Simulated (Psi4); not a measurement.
# B3LYP/6-31G(d) (Cartesian functions) run of GaPH2O (SMILES [O]1[PH][GaH]1)

Aim: the energy change on altering one bond length of GaPH2O at B3LYP/6-31G* (Cartesian functions), from 2 runs. 

Program for the calculation: Psi4 1.11.

1 further run of the same task is left out (set aside as unsound or not needed).

## (1) The system as given

The species is GaPH2O (5 atoms), meant as a singlet with charge 0. As SMILES, `[O]1[PH][GaH]1`. Geometry: a GFN2-xTB relaxation, a rough one for these elements and not checked as a minimum.

Bond lengths: O1–P2 1.503 Å, P2–Ga3 2.403 Å, P2–H4 1.476 Å, Ga3–H5 1.689 Å. Angles: O1–P2–Ga3 70.4°, O1–P2–H4 103.6°, Ga3–P2–H4 89.0°, P2–Ga3–H5 107.8°.

## (2) Energy and forces at B3LYP/6-31G(d) (Cartesian functions)

Input file job.dat:

```
memory 1600 mb

molecule m {
  0 1
  O
  P 1 1.503383
  Ga 1 2.369213 2 72.87333
  H 2 1.475683 1 103.63361 3 -84.00486
  H 3 1.689281 1 71.14124 2 -177.33246
  symmetry c1
  no_reorient
  no_com
}

set {
  basis                6-31G*
  reference            rks
  puream               false
  e_convergence        1e-09
  d_convergence        1e-08
  scf_type             pk
  dft_radial_points    99
  dft_spherical_points 590
}

e_tot, wfn = gradient("b3lyp", return_wfn=True)
oeprop(wfn, "MAYER_INDICES", "DIPOLE", "QUADRUPOLE", title="B3LYP")
```

Command:

```
$ psi4 job.dat job.out -n 1
```

job.out, cut to the lines that bear on the results:

```text
[...]
  Running in c1 symmetry.
[...]
  Nuclear repulsion =  227.045129080507905
[...]
  Multiplicity = 1
[...]
  Nalpha       = 28
  Nbeta        = 28
[...]
    Number of basis functions: 73
[...]
   @RKS iter   1: -2340.08991393575934   -1.39674e+00   4.41417e-02 DIIS/ADIIS
[...]
   @RKS iter  15: -2342.35993874646010   -8.18545e-12   5.95000e-09 DIIS
[...]
    Orbital Energies [Eh]
    ---------------------
    Doubly Occupied:
       1A   -372.587094     2A    -77.134994     3A    -45.970819
       4A    -40.727061     5A    -40.726276     6A    -40.724043
       7A    -19.143285     8A     -6.602490     9A     -5.533934
      10A     -4.765684    11A     -4.763941    12A     -4.760049
      13A     -3.818566    14A     -3.816696    15A     -3.809052
      16A     -0.998236    17A     -0.851377    18A     -0.851119
      19A     -0.844601    20A     -0.844360    21A     -0.842929
      22A     -0.578563    23A     -0.454617    24A     -0.413883
      25A     -0.362425    26A     -0.333555    27A     -0.257049
      28A     -0.241355
[...]
  @RKS Final Energy: -2342.35993874646010
   => Energetics <=
    Nuclear Repulsion Energy =            227.0451290805079054
    One-Electron Energy =               -3712.1091841847560318
    Two-Electron Energy =                1229.3511960152450229
    DFT Exchange-Correlation Energy =     -86.6470796574573257
    Empirical Dispersion Energy =           0.0000000000000000
    VV10 Nonlocal Energy =                  0.0000000000000000
    Total Energy =                      -2342.3599387464601023
[...]
  -Total Gradient:
     Atom            X                  Y                   Z
    ------   -----------------  -----------------  -----------------
       1        0.004262785373     0.002386668814     0.052198720323
       2       -0.007165079085     0.004527998301    -0.053647221135
       3        0.000942542348    -0.001364348618     0.020504287617
       4        0.002399262918     0.000730814985    -0.004432121540
       5       -0.000444430628    -0.006279361600    -0.014616740955
[...]
 Multipole Moments:
 ------------------------------------------------------------------------------------
     Multipole            Electronic (a.u.)      Nuclear  (a.u.)        Total (a.u.)
 ------------------------------------------------------------------------------------
 L = 1.  Multiply by 2.5417464519 to convert [e a0] to [Debye]
 Dipole X            :         -1.2942856            1.3318501            0.0375645
 Dipole Y            :          5.7261562           -5.0978909            0.6282653
 Dipole Z            :          1.2179520           -0.6167447            0.6012073
 Magnitude           :                                                    0.8703899
 L = 2.  Multiply by 1.3450342976 to convert [e a0^2] to [Debye ang]
 Quadrupole XX       :        -32.6398614            7.1992164          -25.4406450
 Quadrupole XY       :          5.7652525           -6.2006022           -0.4353497
[...]
```

It took 19 s on 1 thread of Intel Xeon Platinum 8259CL at 2.50GHz (Skylake/Cascade Lake), shared host; peak memory 0.76 GiB.

## (3) The distorted shape at the same level

Input file calc.in:

```
memory 1600 mb

molecule m {
  0 1
  O
  P 1 1.503383
  Ga 1 2.369213 2 72.87333
  H 2 2.6562 1 103.6336 3 -84.00487
  H 3 1.689281 1 71.14124 2 -177.33246
  symmetry c1
  no_reorient
  no_com
}

set {
  basis                6-31G*
  reference            rks
  puream               false
  e_convergence        1e-09
  d_convergence        1e-08
  scf_type             pk
  dft_radial_points    99
  dft_spherical_points 590
}

result, w = gradient("b3lyp", return_wfn=True)
oeprop(w, "QUADRUPOLE", "MAYER_INDICES", "WIBERG_LOWDIN_INDICES", title="B3LYP")
print_variables()
```

Command:

```
$ psi4 -i calc.in -o calc.out -n 1
```

calc.out, cut to the lines that bear on the results:

```text
[...]
  Running in c1 symmetry.
[...]
  Nuclear repulsion =  222.847594144811666
[...]
  Multiplicity = 1
[...]
  Nalpha       = 28
  Nbeta        = 28
[...]
    Number of basis functions: 73
[...]
   @RKS iter   1: -2339.23150834054604   -7.39998e-01   4.55376e-02 DIIS/ADIIS
[...]
   @RKS iter  17: -2342.27230039434426   -1.36424e-12   1.44988e-09 DIIS
[...]
  @RKS Final Energy: -2342.27230039434426
   => Energetics <=
    Nuclear Repulsion Energy =            222.8475941448116657
    One-Electron Energy =               -3702.6184592650479317
    Two-Electron Energy =                1224.0233451214567140
    DFT Exchange-Correlation Energy =     -86.5247803955644201
    Empirical Dispersion Energy =           0.0000000000000000
    VV10 Nonlocal Energy =                  0.0000000000000000
    Total Energy =                      -2342.2723003943438016
[...]
  -Total Gradient:
     Atom            X                  Y                   Z
    ------   -----------------  -----------------  -----------------
       1        0.003443449712     0.007352495336     0.030355704190
       2       -0.034608292593    -0.001434825360    -0.039858746957
       3       -0.001563590201     0.000412913816     0.016820975580
       4        0.034364321698     0.000627664823     0.007995742766
       5       -0.001624636604    -0.006975203919    -0.015309044429
[...]
 Multipole Moments:
 ------------------------------------------------------------------------------------
     Multipole            Electronic (a.u.)      Nuclear  (a.u.)        Total (a.u.)
 ------------------------------------------------------------------------------------
 L = 1.  Multiply by 2.5417464519 to convert [e a0] to [Debye]
 Dipole X            :         -3.4447996            2.4559411           -0.9888585
 Dipole Y            :          5.7542978           -4.9798410            0.7744567
 Dipole Z            :          0.5760617           -0.3426015            0.2334602
 Magnitude           :                                                    1.2775477
 L = 2.  Multiply by 1.3450342976 to convert [e a0^2] to [Debye ang]
 Quadrupole XX       :        -53.1394979           23.2670562          -29.8724417
 Quadrupole XY       :         12.0005482           -9.8867477            2.1138006
[...]
```

Run time: 20 s. Hardware: 1 thread of Intel Xeon Platinum 8259CL at 2.50GHz (Skylake/Cascade Lake), shared host; peak memory 0.73 GiB.

## (4) Outcome

At B3LYP/6-31G* (Cartesian functions):

```
                                                         quantity           value
                                        first shape: total energy  -2342.35994 Eh
                                       first shape: dipole moment          2.21 D
                                         first shape: HOMO energy        -6.57 eV
                                         first shape: LUMO energy        -2.77 eV
                                       first shape: HOMO–LUMO gap         3.79 eV
                            first shape: largest force on an atom      2.793 eV/Å
                                    distorted shape: total energy  -2342.27230 Eh
                                   distorted shape: dipole moment          3.25 D
                                     distorted shape: HOMO energy        -5.96 eV
                                     distorted shape: LUMO energy        -3.26 eV
                                   distorted shape: HOMO–LUMO gap         2.70 eV
                        distorted shape: largest force on an atom      2.715 eV/Å
energy change with the P2–H4 bond stretched from 1.476 to 2.656 Å        2.385 eV
```

In words: With the P2–H4 bond stretched from 1.476 to 2.656 Å the energy rises by 2.38 eV (55 kcal/mol). The first shape isn't relaxed at this level, so the change isn't measured from a minimum. The largest force (first shape) is 2.79 eV/Å: the shape isn't a stationary point for this species at this level.
